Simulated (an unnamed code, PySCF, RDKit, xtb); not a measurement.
# Which structure has the formula BGeH5O2?, part 2 of 2

Only the formula BGeH5O2 is given. Aim: find the structure of lowest free energy at 1000 K, then its properties.

xtb, the unnamed code and PySCF; isolated molecules.

**11. c071a at CCSD(T)/def2-SVP**

File input.yaml:

```yaml
crystal:
  periodic: [false, false, false]
  atoms:
    - {symbol: B, position_ang: [1.611567, 0.390181, 0.247562]}
    - {symbol: Ge, position_ang: [0.641012, -1.043124, -2.069949]}
    - {symbol: O, position_ang: [0.475319, 1.077897, 0.533455]}
    - {symbol: O, position_ang: [1.749892, -0.484596, -0.784140]}
    - {symbol: H, position_ang: [-0.256648, 0.892970, -0.065817]}
    - {symbol: H, position_ang: [2.561986, 0.578225, 0.970162]}
    - {symbol: H, position_ang: [-0.757073, -0.425226, -1.837459]}
    - {symbol: H, position_ang: [1.226977, -0.567590, -3.404647]}
    - {symbol: H, position_ang: [0.582309, -2.571079, -1.966336]}
basis:
  gaussian:
    orbitals: def2-SVP
correlation:
  method: ccsd_t
  frozen_orbitals: {B: 1, O: 1, Ge: 9, H: 0}
```

On the command line:

```bash
dft run input.yaml --threads 2 --pin off --max-ram 4350MiB --events-out events.jsonl --progress --plain --runs-dir runs
```

What it wrote, shortened:

```text
Warning: RAYON_NUM_THREADS=2 ignored (pool sized by the plan → 2); use --threads N
Functional definition: HF
  name "HF"
[...]
969 factors; integrals over basis functions are off by at most 1.3e-3 eV
[...]
mean field -61290.99749438 eV, -2252.4026133883 hartree, gradient 6.7e-7 eV, S^2 0.000000; 0 other end points of the search recorded, 0 dependent functions left out
12 core orbitals not correlated: weight in the atoms' cores, before any rotation towards them, 1.000 or more for the frozen orbitals, at most 0.000 for the correlated occupied ones
reference -61290.99749438 eV, -2252.4026133883 hartree; 17, 17 occupied and 70, 70 virtual orbitals, 969 factors
second order -18.73189736 eV of doubles, -0.00000000 eV of singles
cycle   1  -18.75342802 eV  change   -2.2e-2 eV  update   1.1e-1
[...]
cycle   9  -19.42207503 eV  change   -1.1e-5 eV  update   1.6e-5
perturbative correction -0.48701136 eV, -0.0178973375 hartree
Total energy: -61310.90658077 eV, -2253.1342588184 hartree
```

Wall time 8.4 s (2 threads of Intel Xeon Platinum 8488C (Sapphire Rapids), shared host).

**12. The ranking**

Energies in kcal/mol from c011b; G adds the thermal terms to the CCSD(T)/def2-SVP + MP2/def2-TZVPP - MP2/def2-SVP energy. The columns left of the relaxed level are at the tight-binding geometries.

```csv
label,SMILES,spin,GFN2-xTB,HF/STO-3G,r2SCAN-D4/def2-SVP,PBE0-D3(BJ)/def2-SVP,HF/def2-SVP,MP2/def2-SVP,CCSD(T)/def2-SVP + MP2/def2-TZVPP - MP2/def2-SVP,G,share at equilibrium,T1
c011b,OB[O][GeH3],singlet,0.0,0.0,0.0,0.0,0.0,0.0,0.0,0.0,52.9 %,0.013
c071a,OB[O][GeH3],singlet,0.9,6.1,4.5,3.4,3.8,4.0,3.3,0.4,44.2 %,0.013
c454a,O[B](O)[GeH3],singlet,23.5,20.3,12.0,9.8,17.0,14.9,12.8,5.7,2.9 %,0.013
```

Lowest found: c011b, `OB[O][GeH3]`, a singlet of point group Cs. Bond lengths: B1–O3 1.348 Å, Ge2–O3 1.804 Å, B1–O4 1.365 Å, B1–H5 1.214 Å, O4–H6 0.961 Å, Ge2–H7 1.536 Å, Ge2–H8 1.536 Å, Ge2–H9 1.534 Å. Some angles: B1–O3–Ge2 123.4°, O3–B1–O4 119.1°, O3–B1–H5 119.4°, O4–B1–H5 121.5°, O3–Ge2–H7 109.0°, O3–Ge2–H8 109.0°, O3–Ge2–H9 103.7°, B1–O4–H6 113.2°, H7–Ge2–H8 111.8°, H7–Ge2–H9 111.5°.

```xyz
9

B    -0.4482    1.1896   -0.4420
Ge   -0.9034   -0.8720   -2.2565
O    -1.2443    0.1714   -0.8246
O     0.6778    1.4585   -1.1645
H    -0.7477    1.8452    0.5346
H     1.1814    2.1997   -0.8178
H    -0.8911    0.0013   -3.5201
H     0.4386   -1.5887   -2.0453
H    -2.0734   -1.8641   -2.2713
```

**13. Density, orbitals and dipole (PBE0/def2-TZVPD)**

File input.yaml:

```yaml
crystal:
  periodic: [false, false, false]
  atoms:
    - {symbol: B, position_ang: [-0.448249, 1.189572, -0.441971]}
    - {symbol: Ge, position_ang: [-0.903423, -0.871977, -2.256493]}
    - {symbol: O, position_ang: [-1.244253, 0.171360, -0.824550]}
    - {symbol: O, position_ang: [0.677766, 1.458496, -1.164550]}
    - {symbol: H, position_ang: [-0.747735, 1.845152, 0.534650]}
    - {symbol: H, position_ang: [1.181403, 2.199650, -0.817828]}
    - {symbol: H, position_ang: [-0.891075, 0.001271, -3.520062]}
    - {symbol: H, position_ang: [0.438587, -1.588717, -2.045320]}
    - {symbol: H, position_ang: [-2.073439, -1.864113, -2.271265]}
basis:
  gaussian: {orbitals: def2-TZVPD}
total_charge: 0
hamiltonian: {xc: pbe0}
output: {forces: true, orbitals: {seedname: orbitals}}
```

On the command line:

```bash
dft run input.yaml --threads 2 --pin off --max-ram 4350MiB --events-out events.jsonl --progress --plain --runs-dir runs
```

What it wrote, shortened:

```text
Warning: RAYON_NUM_THREADS=2 ignored (pool sized by the plan → 2); use --threads N
Functional definition: PBE0
  name "PBE0"
[...]
1214 factors; their error is unknown
[...]
mean field -61362.58241924 eV, -2255.0333108547 hartree, gradient 1.2e-5 eV, S^2 0.000000; 0 other end points of the search recorded, 0 dependent functions left out
[...]
reference -61362.58246037 eV, -2255.0333123665 hartree; 29, 29 occupied and 187, 187 virtual orbitals, 1214 factors
Total energy: -61362.58246037 eV, -2255.0333123665 hartree
Atom 0 at    -0.448249     1.189572    -0.441971 Å, force    -0.288199    -0.001495     0.257624 eV/Å
Atom 1 at    -0.903423    -0.871977    -2.256493 Å, force    -0.032179     0.021836     0.052571 eV/Å
Atom 2 at    -1.244253     0.171360    -0.824550 Å, force     0.062394    -0.014631    -0.071754 eV/Å
Atom 3 at     0.677766     1.458496    -1.164550 Å, force     0.199192     0.173565     0.008014 eV/Å
Atom 4 at    -0.747735     1.845152     0.534650 Å, force     0.097685    -0.131604    -0.229828 eV/Å
Atom 5 at     1.181403     2.199650    -0.817828 Å, force    -0.032881    -0.076372    -0.052942 eV/Å
Atom 6 at    -0.891075     0.001271    -3.520062 Å, force     0.002900    -0.010261     0.028836 eV/Å
Atom 7 at     0.438587    -1.588717    -2.045320 Å, force    -0.022948     0.020436     0.000277 eV/Å
Atom 8 at    -2.073439    -1.864113    -2.271265 Å, force     0.014036     0.018527     0.007200 eV/Å
Dipole moment:     0.222736     0.082080    -0.111690 e Å
```

Run time: 7.5 s. Hardware: 2 threads of Intel Xeon Platinum 8488C (Sapphire Rapids), shared host; peak memory 0.58 GiB.

**14. Frequencies after a tight-binding relaxation (GFN2-xTB)**

File start.xyz:

```xyz
9
c011b
B     -0.448249     1.189572    -0.441971
Ge    -0.903423    -0.871977    -2.256493
O     -1.244253     0.171360    -0.824550
O      0.677766     1.458496    -1.164550
H     -0.747735     1.845152     0.534650
H      1.181403     2.199650    -0.817828
H     -0.891075     0.001271    -3.520062
H      0.438587    -1.588717    -2.045320
H     -2.073439    -1.864113    -2.271265
```

On the command line:

```bash
xtb start.xyz --gfn 2 --ohess tight
```

What it wrote, shortened:

```text
* xtb version 6.7.1
[...]
          :  # basis functions                  27          :
[...]
          :  # electrons                        24          :
[...]
          :  Hamiltonian                  GFN2-xTB          :
[...]
          :  net charge                          0          :
          :  unpaired electrons                  0          :
[...]
   *** convergence criteria satisfied after 12 iterations ***
[...]
   *** GEOMETRY OPTIMIZATION CONVERGED AFTER 11 ITERATIONS ***
[...]
   *** convergence criteria satisfied after 3 iterations ***
[...]
         ::                     SUMMARY                     ::
         :::::::::::::::::::::::::::::::::::::::::::::::::::::
         :: total energy             -13.951443513606 Eh    ::
         :: gradient norm              0.000097052282 Eh/a0 ::
         :: HOMO-LUMO gap              7.047214248075 eV    ::
         ::.................................................::
         :: SCC energy               -14.033040041017 Eh    ::
         :: -> isotropic ES            0.066655017402 Eh    ::
         :: -> anisotropic ES         -0.001103380193 Eh    ::
         :: -> anisotropic XC          0.000125372881 Eh    ::
         :: -> dispersion             -0.004179288919 Eh    ::
         :: repulsion energy           0.081596527411 Eh    ::
         :: add. restraining           0.000000000000 Eh    ::
         :: total charge               0.000000000000 e     ::
         :::::::::::::::::::::::::::::::::::::::::::::::::::::
[...]
        12        2.0000           -0.4296181             -11.6905 (HOMO)
        13                         -0.1706378              -4.6433 (LUMO)
[...]
molecular dipole:
                 x           y           z       tot (Debye)
 q only:        0.515       0.118      -0.337
   full:        0.653       0.483      -0.067       2.072
molecular quadrupole (traceless):
[...]
          | TOTAL ENERGY              -13.951443513606 Eh   |
          | TOTAL ENTHALPY            -13.891697266282 Eh   |
          | TOTAL FREE ENERGY         -13.928556184236 Eh   |
          | GRADIENT NORM               0.000097058077 Eh/α |
[...]
```

**15. Electronic excitations (TD-CAM-B3LYP/def2-SVPD)**

An in-house driver calls PySCF's response routines at TD-CAM-B3LYP/def2-SVPD; it has no typed input.

What it wrote:

```text
coarse grid: 35320 points
cycle   1  E = -2254.9336083661  dE = -2.699e-01  |g| = 9.541e-01  |ddm| = 3.491e+00
cycle   2  E = -2254.8053938569  dE =  1.282e-01  |g| = 1.292e+00  |ddm| = 2.312e+00
cycle   3  E = -2255.0934625732  dE = -2.881e-01  |g| = 1.020e-01  |ddm| = 1.282e+00
cycle   4  E = -2255.0948189752  dE = -1.356e-03  |g| = 5.398e-02  |ddm| = 1.526e-01
cycle   5  E = -2255.0952930439  dE = -4.741e-04  |g| = 1.156e-02  |ddm| = 5.042e-02
cycle   6  E = -2255.0953142125  dE = -2.117e-05  |g| = 3.548e-03  |ddm| = 1.324e-02
cycle   7  E = -2255.0953160196  dE = -1.807e-06  |g| = 3.438e-04  |ddm| = 4.362e-03
final grid: 73528 points
cycle   8  E = -2255.0952546342  dE = -5.155e-08  |g| = 2.553e-04  |ddm| = 2.883e-03
cycle   9  E = -2255.0952546320  dE =  2.142e-09  |g| = 3.017e-04  |ddm| = 6.316e-04
cycle  10  E = -2255.0952546473  dE = -1.526e-08  |g| = 2.459e-05  |ddm| = 2.674e-04
cycle  11  E = -2255.0952546474  dE = -1.564e-10  |g| = 1.155e-05  |ddm| = 4.288e-05
converged SCF energy = -2255.0952546474

Static polarisability (au): isotropic 52.733, principal 45.872 50.865 61.461

Singlet excitations
state   eV       nm        f      main configurations
  1   7.7720    159.5   0.00003   H-1->L+1 0.60, H-1->L 0.22, H-1->L+2 0.10
  2   7.9041    156.9   0.03458   H->L+1 0.45, H->L 0.24, H-2->L+1 0.12
  3   8.1337    152.4   0.00695   H->L+3 0.79, H-2->L+3 0.09
  4   8.2456    150.4   0.02201   H->L 0.65, H->L+1 0.17
  5   8.2782    149.8   0.07809   H-1->L 0.62, H-1->L+1 0.23
  6   8.6548    143.3   0.06161   H->L+2 0.43, H-2->L 0.33, H->L+1 0.10
  7   8.6968    142.6   0.02406   H-1->L+2 0.50, H-3->L 0.30
  8   8.7815    141.2   0.11214   H-1->L+3 0.83

Triplet excitations (Tamm-Dancoff, eV): 7.3821 7.4341 7.4884
```

The roots found:

```csv
excited state,energy (eV),strength
1,7.772,0.0000
2,7.904,0.0346
3,8.134,0.0069
4,8.246,0.0220
5,8.278,0.0781
6,8.655,0.0616
7,8.697,0.0241
8,8.781,0.1121
```

**16. NMR shieldings (GIAO PBE0/pcSseg-1)**

An in-house driver calls PySCF's response routines at GIAO PBE0/pcSseg-1; it has no typed input.

What it wrote:

```text
coarse grid: 35320 points
cycle   1  E = -2254.5390406367  dE = -3.127e-01  |g| = 1.230e+00  |ddm| = 2.666e+00
cycle   2  E = -2254.2665934693  dE =  2.724e-01  |g| = 1.702e+00  |ddm| = 1.687e+00
cycle   3  E = -2254.7091659739  dE = -4.426e-01  |g| = 2.547e-01  |ddm| = 1.190e+00
cycle   4  E = -2254.7190547614  dE = -9.889e-03  |g| = 9.149e-02  |ddm| = 1.711e-01
cycle   5  E = -2254.7201935279  dE = -1.139e-03  |g| = 2.706e-02  |ddm| = 6.037e-02
cycle   6  E = -2254.7203072996  dE = -1.138e-04  |g| = 4.532e-03  |ddm| = 1.709e-02
cycle   7  E = -2254.7203097407  dE = -2.441e-06  |g| = 4.891e-04  |ddm| = 3.183e-03
final grid: 73528 points
cycle   8  E = -2254.7202693352  dE = -2.791e-08  |g| = 5.778e-04  |ddm| = 1.221e-03
cycle   9  E = -2254.7202692662  dE =  6.900e-08  |g| = 8.828e-04  |ddm| = 9.136e-04
cycle  10  E = -2254.7202693906  dE = -1.244e-07  |g| = 1.078e-04  |ddm| = 5.061e-04
cycle  11  E = -2254.7202693925  dE = -1.904e-09  |g| = 2.088e-05  |ddm| = 7.782e-05
cycle  12  E = -2254.7202693925  dE = -5.093e-11  |g| = 3.810e-06  |ddm| = 1.324e-05
converged SCF energy = -2254.7202693925

GIAO shielding tensors (ppm)
atom      isotropic    diamagn.    paramagn.     s11        s22        s33       span
  0 B       75.097     196.762    -121.665     58.329     74.445     92.517     34.188
  1 Ge    1428.871    2754.849   -1325.978   1328.907   1339.902   1617.804    288.897
  2 O      224.245     398.577    -174.332    103.941    246.937    321.858    217.917
  3 O      189.431     390.266    -200.835     59.745    249.232    259.317    199.571
  4 H       26.750      30.438      -3.687     23.580     25.968     30.704      7.124
  5 H       27.096      31.127      -4.031     22.088     22.552     36.648     14.560
  6 H       26.020      26.857      -0.837     19.802     22.230     36.030     16.228
  7 H       26.019      28.220      -2.200     19.800     22.232     36.025     16.225
  8 H       26.364      27.122      -0.758     20.084     22.096     36.913     16.829
```

Isotropic shieldings, averaged over atoms that the bond graph makes equivalent (absolute, not shifts):

```csv
atoms,shielding (ppm)
B1,75.1
Ge2,1428.9
O3,224.2
O4,189.4
H5,26.75
H6,27.10
"H7, H8, H9",26.13
```

**17. The cation at the same geometry (PBE0/def2-TZVPD)**

File input.yaml:

```yaml
basis:
  gaussian:
    orbitals: def2-TZVPD
crystal:
  periodic: [false, false, false]
  atoms:
    - symbol: B
      position_ang: [-0.448249, 1.189572, -0.441971]
    - symbol: Ge
      position_ang: [-0.903423, -0.871977, -2.256493]
    - symbol: O
      position_ang: [-1.244253, 0.171360, -0.824550]
    - symbol: O
      position_ang: [0.677766, 1.458496, -1.164550]
    - symbol: H
      position_ang: [-0.747735, 1.845152, 0.534650]
    - symbol: H
      position_ang: [1.181403, 2.199650, -0.817828]
    - symbol: H
      position_ang: [-0.891075, 0.001271, -3.520062]
    - symbol: H
      position_ang: [0.438587, -1.588717, -2.045320]
    - symbol: H
      position_ang: [-2.073439, -1.864113, -2.271265]
hamiltonian:
  xc: pbe0
magnetization:
  spin_polarized: true
  initial_magnetization: 1
total_charge: 1
```

On the command line:

```bash
dft run input.yaml --threads 2 --pin off --max-ram 4350MiB --events-out events.jsonl --progress --plain --runs-dir runs
```

What it wrote:

```text
Warning: RAYON_NUM_THREADS=2 ignored (pool sized by the plan → 2); use --threads N
Functional definition: PBE0
  name "PBE0"
  parameter a = 0.25
  parameter kappa = 0.804
  parameter beta = 0.06672455060314922
  exchange = (1 - a)*pbe_x(kappa = kappa, mu = beta*pi^2/3) + a*exact_x
  correlation = pbe_c(beta = beta)
1214 factors; their error is unknown
mean field evaluation 1: about -61331.8385 eV, gradient 7.4e1 eV
mean field evaluation 2: about -61152.7843 eV, gradient 1.8e2 eV
mean field evaluation 4: about -61347.6547 eV, gradient 2.2e1 eV
mean field evaluation 8: about -61351.3803 eV, gradient 1.2e0 eV
mean field evaluation 16: about -61351.6360 eV, gradient 9.7e-3 eV
mean field evaluation 32: about -61351.6360 eV, gradient 2.1e-5 eV
mean field -61351.63604965 eV, -2254.6310391922 hartree, gradient 5.3e-6 eV, S^2 0.757529; 4 other end points of the search recorded, 0 dependent functions left out
reference -61351.63608793 eV, -2254.6310405987 hartree; 29, 28 occupied and 187, 188 virtual orbitals, 1214 factors
Total energy: -61351.63608793 eV, -2254.6310405987 hartree
```

Wall time 41 s (2 threads of Intel Xeon Platinum 8488C (Sapphire Rapids), shared host); peak memory 1 GiB.

Difference from the parent: 10.95 eV.

**18. The anion at the same geometry (PBE0/def2-TZVPD)**

Changes to input.yaml since step 17:

```diff
@@ -1,4 +1 @@
-basis:
-  gaussian:
-    orbitals: def2-TZVPD
 crystal:
@@ -24,7 +21,7 @@
       position_ang: [-2.073439, -1.864113, -2.271265]
-hamiltonian:
-  xc: pbe0
-magnetization:
-  spin_polarized: true
-  initial_magnetization: 1
-total_charge: 1
+basis:
+  gaussian: {orbitals: def2-TZVPD}
+total_charge: -1
+magnetization: {spin_polarized: true, initial_magnetization: 1}
+hamiltonian: {xc: pbe0}
+scf: {lower_state_search: off}
```

On the command line:

```bash
dft run input.yaml --threads 2 --pin off --max-ram 4350MiB --events-out events.jsonl --progress --plain --runs-dir runs
```

What it wrote, shortened:

```text
Warning: RAYON_NUM_THREADS=2 ignored (pool sized by the plan → 2); use --threads N
Functional definition: PBE0
  name "PBE0"
[...]
1214 factors; their error is unknown
[...]
a density is far from that of the atoms, so the factors are made again for it
1483 factors; integrals over basis functions are off by at most 9.1e-4 eV
mean field -61361.79372034 eV, -2255.0043267048 hartree, gradient 7.6e-6 eV, S^2 0.750165; 0 other end points of the search recorded, 0 dependent functions left out
reference -61361.79375676 eV, -2255.0043280433 hartree; 30, 29 occupied and 186, 187 virtual orbitals, 1483 factors
Total energy: -61361.79375676 eV, -2255.0043280433 hartree
Checks for a lower state left out: stability, starts, cluster_reference, orbital_swaps, neighbouring_geometries, increment
```

It took 16 s on 2 threads of Intel Xeon Platinum 8488C (Sapphire Rapids), shared host; peak memory 0.66 GiB.

Parent less the species with the added electron: -0.79 eV. The extra electron isn't bound at this geometry, so the number measures the basis, not the molecule.

**19. The triplet at the same geometry (PBE0/def2-TZVPD)**

File input.yaml:

```yaml
basis:
  gaussian:
    orbitals: def2-TZVPD
crystal:
  periodic: [false, false, false]
  atoms:
    - {symbol: B, position_ang: [-0.448249, 1.189572, -0.441971]}
    - {symbol: Ge, position_ang: [-0.903423, -0.871977, -2.256493]}
    - {symbol: O, position_ang: [-1.244253, 0.171360, -0.824550]}
    - {symbol: O, position_ang: [0.677766, 1.458496, -1.164550]}
    - {symbol: H, position_ang: [-0.747735, 1.845152, 0.534650]}
    - {symbol: H, position_ang: [1.181403, 2.199650, -0.817828]}
    - {symbol: H, position_ang: [-0.891075, 0.001271, -3.520062]}
    - {symbol: H, position_ang: [0.438587, -1.588717, -2.045320]}
    - {symbol: H, position_ang: [-2.073439, -1.864113, -2.271265]}
magnetization:
  spin_polarized: true
  initial_magnetization: 2
hamiltonian:
  xc: pbe0
```

On the command line:

```bash
dft run input.yaml --threads 2 --pin off --max-ram 4350MiB --events-out events.jsonl --progress --plain --runs-dir runs
```

What it wrote:

```text
Warning: RAYON_NUM_THREADS=2 ignored (pool sized by the plan → 2); use --threads N
Functional definition: PBE0
  name "PBE0"
  parameter a = 0.25
  parameter kappa = 0.804
  parameter beta = 0.06672455060314922
  exchange = (1 - a)*pbe_x(kappa = kappa, mu = beta*pi^2/3) + a*exact_x
  correlation = pbe_c(beta = beta)
1214 factors; their error is unknown
mean field evaluation 1: about -61339.6679 eV, gradient 5.7e1 eV
mean field evaluation 2: about -61138.9256 eV, gradient 2.0e2 eV
mean field evaluation 4: about -61346.6542 eV, gradient 4.0e1 eV
mean field evaluation 8: about -61355.1417 eV, gradient 6.1e-1 eV
mean field evaluation 16: about -61355.4217 eV, gradient 6.5e-2 eV
mean field evaluation 32: about -61355.4218 eV, gradient 2.4e-5 eV
mean field evaluation 64: about -61355.0142 eV, gradient 9.1e-2 eV
mean field -61355.42177487 eV, -2254.7701620277 hartree, gradient 6.4e-6 eV, S^2 2.010589; 8 other end points of the search recorded, 0 dependent functions left out
reference -61355.42183343 eV, -2254.7701641800 hartree; 30, 28 occupied and 186, 188 virtual orbitals, 1214 factors
Total energy: -61355.42183343 eV, -2254.7701641800 hartree
```

Run time: 70 s. Hardware: 2 threads of Intel Xeon Platinum 8488C (Sapphire Rapids), shared host; peak memory 1 GiB.

It lies 7.16 eV above the singlet.

**20. Outcome**

This closing draws on all 2 parts.

```
                                                       quantity                                                                     value
                                         lowest structure found                                                  OB[O][GeH3], singlet, Cs
                                                  next finalist                            OB[O][GeH3], singlet, 0.4 kcal/mol higher in G
                      share at equilibrium, among the finalists                                                                    52.9 %
                                                         funnel  49 starts, 36 minima at GFN2-xTB, 15 screening runs, 3 relaxed, 3 ranked
harmonic wavenumbers, lowest and highest (PBE0-D3(BJ)/def2-SVP)                                                         112 and 3938 cm⁻¹
                            rotational constants, same geometry                                              0.436, 0.08837, 0.07563 cm⁻¹
                                dipole moment (PBE0/def2-TZVPD)                                                                    1.26 D
                                  HOMO energy (PBE0/def2-TZVPD)                                                                  -8.86 eV
                                  LUMO energy (PBE0/def2-TZVPD)                                                                  -0.06 eV
                                HOMO–LUMO gap (PBE0/def2-TZVPD)                                                                   8.80 eV
                     lowest excitation (TD-CAM-B3LYP/def2-SVPD)                                                       7.77 eV (f = 0.000)
                   strongest of the states computed, same level                                                       8.78 eV (f = 0.112)
            lowest triplet excitation, same level, Tamm-Dancoff                                                                   7.38 eV
                                     vertical ionisation energy                                                                  10.95 eV
                                     vertical electron affinity                        -0.79 eV (unbound: the value depends on the basis)
                                  vertical triplet less singlet                                                                  +7.16 eV
```

In words: The search ends on `OB[O][GeH3]`. The next finalist is drawn with the same bonds. At 0.4 kcal/mol the two aren't resolved. GFN2-xTB, HF/STO-3G, r2SCAN-D4/def2-SVP, PBE0-D3(BJ)/def2-SVP, HF/def2-SVP and MP2/def2-SVP already put its bonding pattern lowest among the structures in one piece. One minimum inside the window was never screened. Lowest found is not proven lowest: the search is finite, and each finalist counts with one conformer. Patterns outside the rules of the enumeration were met only by chance.
